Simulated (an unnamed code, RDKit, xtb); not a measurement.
**Isomers of C7H16O, a sample narrowed down**

Which of a sample of isomers of C7H16O is the most stable in the gas at 298.15 K, and what are its properties? The sample is small against all isomers, and the most stable one of this formula need not be in it.

Plan: many cheap relaxations first (GFN2-xTB), then density-functional screening, relaxation at B3LYP/def2-SVP, vibrations (at GFN2-xTB) and a final energy. The numbers are computed, not measured.

**1. Drawing up candidates**

Isomers were taken from a list of plausible structures; this is a sample, not all of them. That gives 14 candidates.

```csv
label,SMILES,spin
c106,CCCOCC(C)C,singlet
c142,CC(C)OC(C)(C)C,singlet
c369,COCCCC(C)C,singlet
c445,CCC[C@@H](C)[C@@H](C)O,singlet
c447,CCCCCCCO,singlet
c463,CC[C@H](CO)C(C)C,singlet
c499,C[C@H](O)CC(C)(C)C,singlet
c563,CCCOC(C)(C)C,singlet
c714,CCCO[C@H](C)CC,singlet
c718,CCOC(CC)CC,singlet
c739,CC(C)C(C)(C)CO,singlet
c861,CC[C@@H](C)[C@H](C)OC,singlet
c897,CCCCOC(C)C,singlet
c992,CC(C)CC(C)(C)O,singlet
```

Candidates are built by distance geometry, with a force field where one applies, in up to four conformers (letters a to d).

**2. Cheap relaxation of all starts**

All 51 starts are relaxed the same way. One of them, c445c (taken from a list of plausible isomers, embedded by distance geometry and MMFF94), in full:

Input file start.xyz:

```xyz
24
c445c
C      1.946500     0.558838    -1.245859
C      1.837533     0.215990     0.266250
C      0.447568    -0.001019     0.739004
C     -0.289959    -1.224832     0.059267
C      0.496671    -2.517955     0.263317
C     -1.761360    -1.297162     0.537797
C     -2.608989    -2.335015    -0.164204
O     -1.783503    -1.542001     1.952825
H      1.304412     1.343625    -1.496808
H      1.716751    -0.297263    -1.804293
H      3.006403     0.825729    -1.474583
H      2.240624     1.061918     0.803127
H      2.516612    -0.622601     0.514876
H     -0.145292     0.883062     0.580430
H      0.458703    -0.210548     1.831938
H     -0.344419    -1.031798    -1.028705
H      0.613552    -2.692779     1.326889
H      1.469480    -2.508016    -0.171797
H     -0.068603    -3.402487    -0.158133
H     -2.230475    -0.315459     0.443380
H     -2.570068    -2.192120    -1.250634
H     -3.694869    -2.263795     0.146998
H     -2.319142    -3.343323     0.066391
H     -1.538600    -2.457989     2.083159
```

Run with:

```bash
$ xtb start.xyz --gfn 2 --opt
```

Standard output (excerpt; [...] marks lines left out):

```text
* xtb version 6.7.1
[...]
          :  # basis functions                  48          :
[...]
          :  # electrons                        50          :
[...]
          :  Hamiltonian                  GFN2-xTB          :
[...]
          :  net charge                          0          :
          :  unpaired electrons                  0          :
[...]
   *** convergence criteria satisfied after 10 iterations ***
[...]
   *** GEOMETRY OPTIMIZATION CONVERGED AFTER 13 ITERATIONS ***
[...]
   *** convergence criteria satisfied after 3 iterations ***
[...]
         ::                     SUMMARY                     ::
         :::::::::::::::::::::::::::::::::::::::::::::::::::::
         :: total energy             -27.219274486158 Eh    ::
         :: gradient norm              0.000648910094 Eh/a0 ::
         :: HOMO-LUMO gap             12.191274312975 eV    ::
         ::.................................................::
         :: SCC energy               -27.575265815208 Eh    ::
         :: -> isotropic ES            0.029319225327 Eh    ::
         :: -> anisotropic ES          0.006962552152 Eh    ::
         :: -> anisotropic XC          0.011337849512 Eh    ::
         :: -> dispersion             -0.015816475328 Eh    ::
         :: repulsion energy           0.355991329050 Eh    ::
         :: add. restraining           0.000000000000 Eh    ::
         :: total charge              -0.000000000000 e     ::
         :::::::::::::::::::::::::::::::::::::::::::::::::::::
[...]
        25        2.0000           -0.3984402             -10.8421 (HOMO)
        26                          0.0495809               1.3492 (LUMO)
[...]
     #   Z          covCN         q      C6AA      α(0)
     1   6 C        3.751    -0.102    22.502     6.765
     2   6 C        3.799    -0.053    21.534     6.607
     3   6 C        3.805    -0.063    21.700     6.632
     4   6 C        3.848    -0.030    21.080     6.531
     5   6 C        3.753    -0.103    22.524     6.768
     6   6 C        3.727     0.109    18.888     6.205
     7   6 C        3.751    -0.119    22.837     6.815
     8   8 O        1.655    -0.448    21.812     6.305
     9   1 H        0.925     0.033     2.541     2.493
    10   1 H        0.925     0.033     2.549     2.497
    11   1 H        0.925     0.031     2.579     2.511
    12   1 H        0.924     0.029     2.599     2.521
    13   1 H        0.924     0.032     2.560     2.502
    14   1 H        0.924     0.030     2.580     2.512
[...]
molecular dipole:
                 x           y           z       tot (Debye)
 q only:        0.234      -0.340      -0.372
   full:        0.298      -0.513      -0.493       1.961
molecular quadrupole (traceless):
[...]
          | TOTAL ENERGY              -27.219274486158 Eh   |
          | GRADIENT NORM               0.000648910094 Eh/α |
          | HOMO-LUMO GAP              12.191274312975 eV   |
           -------------------------------------------------
[...]
```

**3. Distinct minima at GFN2-xTB**

51 of the 51 relaxations converged. 51 distinct structures remain, the lowest 22 here:

```csv
label,start,SMILES after,spin,energy (kcal/mol)
c499a,drawn,C[C@H](O)CC(C)(C)C,singlet,0.0
c992a,drawn,CC(C)CC(C)(C)O,singlet,0.1
c992b,drawn,CC(C)CC(C)(C)O,singlet,0.6
c142a,drawn,CC(C)OC(C)(C)C,singlet,1.1
c992c,drawn,CC(C)CC(C)(C)O,singlet,1.7
c992d,drawn,CC(C)CC(C)(C)O,singlet,2.0
c563a,drawn,CCCOC(C)(C)C,singlet,3.1
c563b,drawn,CCCOC(C)(C)C,singlet,3.2
c445c,drawn,CCC[C@@H](C)[C@@H](C)O,singlet,3.3
c499b,drawn,C[C@H](O)CC(C)(C)C,singlet,3.6
c563c,drawn,CCCOC(C)(C)C,singlet,4.2
c445a,drawn,CCC[C@@H](C)[C@@H](C)O,singlet,4.3
c739b,drawn,CC(C)C(C)(C)CO,singlet,4.4
c739c,drawn,CC(C)C(C)(C)CO,singlet,4.6
c499c,drawn,C[C@H](O)CC(C)(C)C,singlet,4.6
c897a,drawn,CCCCOC(C)C,singlet,4.8
c445b,drawn,CCC[C@@H](C)[C@@H](C)O,singlet,4.8
c897d,drawn,CCCCOC(C)C,singlet,4.8
c445d,drawn,CCC[C@@H](C)[C@@H](C)O,singlet,4.9
c463b,drawn,CC[C@H](CO)C(C)C,singlet,5.1
c714a,drawn,CCCO[C@H](C)CC,singlet,5.1
c714b,drawn,CCCO[C@H](C)CC,singlet,5.1
```

**4. Screening with a density functional**

A choice of the minima (the low ones first, few conformers of a pattern, up to a cap) and the lowest that fell apart get a single point at r2SCAN-D4/def2-SVP on the tight-binding geometry, and one at HF/STO-3G for comparison. The lowest singlets are also tried as triplets at the same geometry (label ending in t). Within 60 kcal/mol but not screened, among others: c992c, c992d, c563c, c499c, c445b, c445d, c106c, c106d, c897c, c897b and 25 more. The first, c499a:

Input file input.yaml:

```yaml
crystal:
  periodic: [false, false, false]
  atoms:
    - {symbol: C, position_ang: [-0.099211, 3.117096, 0.091184]}
    - {symbol: C, position_ang: [-0.196018, 1.657227, -0.364446]}
    - {symbol: C, position_ang: [-0.418593, 0.747668, 0.853651]}
    - {symbol: C, position_ang: [-0.268464, -0.770848, 0.637102]}
    - {symbol: C, position_ang: [-0.421457, -1.451814, 2.002794]}
    - {symbol: C, position_ang: [-1.348526, -1.303251, -0.305939]}
    - {symbol: C, position_ang: [1.113268, -1.108591, 0.072623]}
    - {symbol: O, position_ang: [-1.198056, 1.515956, -1.349321]}
    - {symbol: H, position_ang: [-0.984913, 3.397790, 0.659980]}
    - {symbol: H, position_ang: [-0.024362, 3.767389, -0.777294]}
    - {symbol: H, position_ang: [0.777241, 3.265758, 0.715379]}
    - {symbol: H, position_ang: [0.730994, 1.385400, -0.876637]}
    - {symbol: H, position_ang: [-2.047116, 1.737042, -0.949278]}
    - {symbol: H, position_ang: [0.297380, 1.051940, 1.620579]}
    - {symbol: H, position_ang: [-1.421630, 0.944532, 1.246224]}
    - {symbol: H, position_ang: [0.366670, -1.134559, 2.682459]}
    - {symbol: H, position_ang: [-1.381174, -1.205096, 2.452615]}
    - {symbol: H, position_ang: [-0.364940, -2.532535, 1.895122]}
    - {symbol: H, position_ang: [-1.284080, -0.815940, -1.274252]}
    - {symbol: H, position_ang: [-2.339949, -1.124778, 0.106809]}
    - {symbol: H, position_ang: [-1.227124, -2.375010, -0.447992]}
    - {symbol: H, position_ang: [1.207403, -0.768866, -0.955108]}
    - {symbol: H, position_ang: [1.896754, -0.644097, 0.667861]}
    - {symbol: H, position_ang: [1.267511, -2.185344, 0.084839]}
basis:
  gaussian:
    orbitals: def2-SVP
hamiltonian:
  xc: {name: r2SCAN}
  dispersion: d4
scf:
  lower_state_search: off
```

Run with:

```bash
$ dft run input.yaml --threads 4 --pin off --max-ram 8700MiB --events-out events.jsonl --progress --plain --runs-dir runs
```

Standard output (excerpt; [...] marks lines left out):

```text
Warning: RAYON_NUM_THREADS=4 ignored (pool sized by the plan → 4); use --threads N
Functional definition: r2SCAN
  name "r2SCAN"
[...]
2177 factors; their error is unknown
[...]
mean field -9554.75341782 eV, -351.1307116606 hartree, gradient 6.3e-6 eV, S^2 0.000000; 0 other end points of the search recorded, 0 dependent functions left out
reference -9554.75343056 eV, -351.1307121285 hartree; 33, 33 occupied and 159, 159 virtual orbitals, 2177 factors
Total energy: -9554.91308330 eV, -351.1365792584 hartree
Checks for a lower state left out: stability, starts, cluster_reference, orbital_swaps, neighbouring_geometries, increment
```

Run time: 7.4 s. Hardware: 4 threads of Intel Xeon Platinum 8259CL at 2.50GHz (Skylake/Cascade Lake), shared host; peak memory 0.3 GiB.

Relative energies in kcal/mol, each column from its lowest structure that stays in one piece:

```csv
label,SMILES,spin,GFN2-xTB,HF/STO-3G,r2SCAN-D4/def2-SVP
c992a,CC(C)CC(C)(C)O,singlet,0.1,4.4,0.0
c992b,CC(C)CC(C)(C)O,singlet,0.6,4.8,0.5
c499a,C[C@H](O)CC(C)(C)C,singlet,0.0,6.1,2.1
c445c,CCC[C@@H](C)[C@@H](C)O,singlet,3.3,7.0,3.7
c445a,CCC[C@@H](C)[C@@H](C)O,singlet,4.3,6.9,4.0
c142a,CC(C)OC(C)(C)C,singlet,1.1,0.8,4.1
c499b,C[C@H](O)CC(C)(C)C,singlet,3.6,9.9,4.6
c739b,CC(C)C(C)(C)CO,singlet,4.4,11.5,5.6
c563b,CCCOC(C)(C)C,singlet,3.2,0.8,6.2
c739c,CC(C)C(C)(C)CO,singlet,4.6,11.9,6.3
c563a,CCCOC(C)(C)C,singlet,3.1,0.6,6.8
c463b,CC[C@H](CO)C(C)C,singlet,5.1,9.5,7.4
c714b,CCCO[C@H](C)CC,singlet,5.1,0.1,7.5
c714a,CCCO[C@H](C)CC,singlet,5.1,0.2,7.6
c897a,CCCCOC(C)C,singlet,4.8,0.0,8.0
c897d,CCCCOC(C)C,singlet,4.8,1.3,9.1
c992at,CC(C)CC(C)(C)O,triplet,–,–,157.1
c499at,C[C@H](O)CC(C)(C)C,triplet,–,–,161.5
```

**5. Relaxing the best candidates**

7 candidates are relaxed at B3LYP/def2-SVP (chosen among the lowest in one piece, one conformer a pattern). The first, c992a:

Input file input.yaml:

```yaml
crystal:
  periodic: [false, false, false]
  atoms:
    - {symbol: C, position_ang: [-2.016160, 1.450156, 0.204596]}
    - {symbol: C, position_ang: [-0.761962, 0.894952, 0.874421]}
    - {symbol: C, position_ang: [0.424647, 1.820345, 0.602601]}
    - {symbol: C, position_ang: [-0.422083, -0.519085, 0.386401]}
    - {symbol: C, position_ang: [-1.416617, -1.646143, 0.740288]}
    - {symbol: C, position_ang: [-1.762852, -1.664509, 2.228983]}
    - {symbol: C, position_ang: [-0.780008, -2.988732, 0.344546]}
    - {symbol: O, position_ang: [-2.649108, -1.494946, 0.052167]}
    - {symbol: H, position_ang: [-1.863830, 1.537821, -0.869625]}
    - {symbol: H, position_ang: [-2.246514, 2.437997, 0.597372]}
    - {symbol: H, position_ang: [-2.866914, 0.799372, 0.381383]}
    - {symbol: H, position_ang: [-0.925166, 0.864366, 1.955484]}
    - {symbol: H, position_ang: [0.207443, 2.827149, 0.951938]}
    - {symbol: H, position_ang: [1.318524, 1.466829, 1.112446]}
    - {symbol: H, position_ang: [0.634882, 1.867474, -0.464327]}
    - {symbol: H, position_ang: [0.547480, -0.799936, 0.804040]}
    - {symbol: H, position_ang: [-0.311742, -0.491689, -0.702812]}
    - {symbol: H, position_ang: [-2.336156, -2.559645, 2.455821]}
    - {symbol: H, position_ang: [-0.858575, -1.656803, 2.830395]}
    - {symbol: H, position_ang: [-2.373564, -0.802612, 2.478904]}
    - {symbol: H, position_ang: [-1.507382, -3.787697, 0.469523]}
    - {symbol: H, position_ang: [-0.461243, -2.971152, -0.696804]}
    - {symbol: H, position_ang: [0.083942, -3.201827, 0.967628]}
    - {symbol: H, position_ang: [-2.471428, -1.485750, -0.894797]}
basis:
  gaussian: {orbitals: def2-SVP}
hamiltonian: {xc: {name: B3LYP}}
scf: {lower_state_search: off}
relax: {f_tol: 0.006}
```

Run with:

```bash
$ dft run input.yaml --threads 4 --pin off --max-ram 8700MiB --events-out events.jsonl --progress --plain --runs-dir runs
```

Standard output:

```text
Warning: RAYON_NUM_THREADS=4 ignored (pool sized by the plan → 4); use --threads N
The last accepted step is kept in runs//last_step.txt (removed where the run ends without a failure and the disk answers)
Functional definition: B3LYP
  name "B3LYP"
  parameter a0 = 0.2
  parameter ax = 0.72
  parameter ac = 0.81
  exchange = (1 - a0 - ax)*slater_x + ax*b88_x + a0*exact_x
  correlation = (1 - ac)*vwn_rpa_c + ac*lyp_c
these checks for a lower state are left out or cut short: stability, starts, cluster_reference, orbital_swaps, neighbouring_geometries, increment
2198 factors; integrals over basis functions are off by at most 3.6e-4 eV
mean field evaluation 1: about -9543.6629 eV, gradient 8.4e1 eV
mean field evaluation 2: about -9535.0074 eV, gradient 1.0e2 eV
mean field evaluation 4: about -9560.7474 eV, gradient 4.5e0 eV
mean field evaluation 8: about -9560.8351 eV, gradient 3.9e-2 eV
mean field evaluation 16: about -9560.8351 eV, gradient 5.3e-6 eV
mean field -9560.83507007 eV, -351.3542082581 hartree, gradient 5.4e-6 eV, S^2 0.000000; 0 other end points of the search recorded, 0 dependent functions left out
the calculation of the forces begins
reference -9560.83535620 eV, -351.3542187733 hartree; 33, 33 occupied and 159, 159 virtual orbitals, 2198 factors
relax step   1: F+E_penalty+E_count = -9560.83507007 eV  Δ(F+E_penalty+E_count) = +0.000e0 eV  max|allowed force component| = 5.750e-1 eV/Å  Δτ_max = 0.0000 Å  (15 SCF iters, accepted)
these checks for a lower state are left out or cut short: stability, starts, cluster_reference, orbital_swaps, neighbouring_geometries, increment
2198 factors; integrals over basis functions are off by at most 3.4e-4 eV
mean field -9560.91003884 eV, -351.3569633098 hartree, gradient 1.7e-6 eV, S^2 0.000000; 0 other end points of the search recorded, 0 dependent functions left out
the calculation of the forces begins
reference -9560.91032776 eV, -351.3569739273 hartree; 33, 33 occupied and 159, 159 virtual orbitals, 2198 factors
relax step   2: F+E_penalty+E_count = -9560.91003884 eV  Δ(F+E_penalty+E_count) = -7.497e-2 eV  max|allowed force component| = 2.110e-1 eV/Å  Δτ_max = 0.0904 Å  (19 SCF iters, accepted)
these checks for a lower state are left out or cut short: stability, starts, cluster_reference, orbital_swaps, neighbouring_geometries, increment
2198 factors; integrals over basis functions are off by at most 3.5e-4 eV
mean field evaluation 32: about -9560.9194 eV, gradient 1.6e-6 eV
mean field -9560.91936252 eV, -351.3573059488 hartree, gradient 1.6e-6 eV, S^2 0.000000; 0 other end points of the search recorded, 0 dependent functions left out
the calculation of the forces begins
reference -9560.91965130 eV, -351.3573165612 hartree; 33, 33 occupied and 159, 159 virtual orbitals, 2198 factors
relax step   3: F+E_penalty+E_count = -9560.91936252 eV  Δ(F+E_penalty+E_count) = -9.324e-3 eV  max|allowed force component| = 1.157e-1 eV/Å  Δτ_max = 0.0373 Å  (20 SCF iters, accepted)
[... 5 lines left out ...]
relax step   4: F+E_penalty+E_count = -9560.92045572 eV  Δ(F+E_penalty+E_count) = -1.093e-3 eV  max|allowed force component| = 5.596e-2 eV/Å  Δτ_max = 0.0198 Å  (20 SCF iters, accepted)
[... 5 lines left out ...]
relax step   5: F+E_penalty+E_count = -9560.92154619 eV  Δ(F+E_penalty+E_count) = -1.090e-3 eV  max|allowed force component| = 2.620e-2 eV/Å  Δτ_max = 0.0422 Å  (19 SCF iters, accepted)
[... 5 lines left out ...]
relax step   6: F+E_penalty+E_count = -9560.92185290 eV  Δ(F+E_penalty+E_count) = -3.067e-4 eV  max|allowed force component| = 2.877e-2 eV/Å  Δτ_max = 0.0250 Å  (20 SCF iters, accepted)
[... 5 lines left out ...]
relax step   7: F+E_penalty+E_count = -9560.92198124 eV  Δ(F+E_penalty+E_count) = -1.283e-4 eV  max|allowed force component| = 1.057e-2 eV/Å  Δτ_max = 0.0182 Å  (20 SCF iters, accepted)
[... 6 lines left out ...]
relax step   8: F+E_penalty+E_count = -9560.92202857 eV  Δ(F+E_penalty+E_count) = -4.732e-5 eV  max|allowed force component| = 6.683e-3 eV/Å  Δτ_max = 0.0130 Å  (13 SCF iters, accepted)
these checks for a lower state are left out or cut short: stability, starts, cluster_reference, orbital_swaps, neighbouring_geometries, increment
2198 factors; integrals over basis functions are off by at most 3.5e-4 eV
mean field -9560.92205244 eV, -351.3574048016 hartree, gradient 1.1e-6 eV, S^2 0.000000; 0 other end points of the search recorded, 0 dependent functions left out
the calculation of the forces begins
reference -9560.92234096 eV, -351.3574154044 hartree; 33, 33 occupied and 159, 159 virtual orbitals, 2198 factors
relax step   9: F+E_penalty+E_count = -9560.92205244 eV  Δ(F+E_penalty+E_count) = -2.388e-5 eV  max|allowed force component| = 5.548e-3 eV/Å  Δτ_max = 0.0092 Å  (13 SCF iters, accepted)
Total energy: -9560.92234096 eV, -351.3574154044 hartree
Atom 0 at    -2.024754     1.491719     0.132180 Å, force    -0.000984     0.002776     0.002098 eV/Å
Atom 1 at    -0.789598     0.924061     0.845969 Å, force    -0.000806    -0.001515    -0.003449 eV/Å
Atom 2 at     0.423933     1.841057     0.630891 Å, force    -0.002735    -0.002100     0.000122 eV/Å
Atom 3 at    -0.437122    -0.515109     0.417343 Å, force     0.001586    -0.000625     0.001648 eV/Å
Atom 4 at    -1.406326    -1.671701     0.769378 Å, force     0.005548     0.000251     0.004509 eV/Å
Atom 5 at    -1.732389    -1.725246     2.263998 Å, force     0.000583    -0.000875    -0.003836 eV/Å
Atom 6 at    -0.782827    -3.004210     0.318972 Å, force    -0.004384     0.004480     0.000385 eV/Å
Atom 7 at    -2.671776    -1.512193     0.116922 Å, force    -0.005051    -0.001702    -0.002247 eV/Å
Atom 8 at    -1.856774     1.535378    -0.959178 Å, force     0.000161    -0.000064     0.000635 eV/Å
Atom 9 at    -2.234452     2.519658     0.471351 Å, force    -0.000555     0.000556    -0.000637 eV/Å
Atom 10 at    -2.915078     0.873851     0.307313 Å, force     0.002285     0.000630    -0.000380 eV/Å
Atom 11 at    -1.001153     0.913542     1.930501 Å, force     0.000428     0.000074    -0.000963 eV/Å
Atom 12 at     0.207185     2.871774     0.955399 Å, force     0.000271     0.000326    -0.000047 eV/Å
Atom 13 at     1.305674     1.490416     1.192062 Å, force     0.000017     0.000173     0.000029 eV/Å
Atom 14 at     0.704164     1.882431    -0.436248 Å, force    -0.000092     0.000031     0.000969 eV/Å
Atom 15 at     0.545761    -0.772008     0.850265 Å, force     0.001592    -0.000771    -0.000578 eV/Å
Atom 16 at    -0.283382    -0.527525    -0.680251 Å, force    -0.000133     0.000325     0.000373 eV/Å
Atom 17 at    -2.386704    -2.585313     2.472295 Å, force    -0.000201    -0.000825     0.000606 eV/Å
Atom 18 at    -0.816227    -1.827863     2.865702 Å, force     0.000853     0.000200     0.001640 eV/Å
Atom 19 at    -2.263342    -0.817650     2.584976 Å, force    -0.000329     0.000907     0.000397 eV/Å
Atom 20 at    -1.490589    -3.828034     0.497304 Å, force     0.000357    -0.000755    -0.000173 eV/Å
Atom 21 at    -0.549158    -2.981998    -0.759373 Å, force     0.000796    -0.000612    -0.000471 eV/Å
Atom 22 at     0.152808    -3.222803     0.857800 Å, force    -0.000517     0.000395    -0.000413 eV/Å
Atom 23 at    -2.512260    -1.456298    -0.834999 Å, force     0.001311    -0.001279    -0.000217 eV/Å
Dipole moment:     0.242273    -0.046825    -0.105303 e Å
Checks for a lower state left out: stability, starts, cluster_reference, orbital_swaps, neighbouring_geometries, increment
```

It took 58 s on 4 threads of Intel Xeon Platinum 8259CL at 2.50GHz (Skylake/Cascade Lake), shared host; peak memory 0.69 GiB.

Energy change by step (eV): 0.0000, -0.0750, -0.0843, -0.0854, -0.0865, -0.0868, -0.0869, -0.0870, -0.0870.

After the run. Some bond lengths: C1–C2 1.535 Å, C2–C3 1.536 Å, C2–C4 1.542 Å, C4–C5 1.550 Å, C5–C6 1.531 Å, C5–C7 1.539 Å, C5–O8 1.433 Å, C1–H9 1.105 Å, C1–H10 1.103 Å, C1–H11 1.098 Å, C2–H12 1.105 Å, C3–H13 1.102 Å, C3–H14 1.102 Å, C3–H15 1.104 Å, C4–H16 1.104 Å, C4–H17 1.108 Å. Some angles: C1–C2–C3 110.5°, C1–C2–C4 113.6°, C3–C2–C4 109.7°, C2–C4–C5 119.4°, C4–C5–C6 112.4°, C4–C5–C7 109.1°, C4–C5–O8 111.5°, C6–C5–C7 110.0°, C6–C5–O8 105.1°, C7–C5–O8 108.7°.

[end of part 1 of 2]
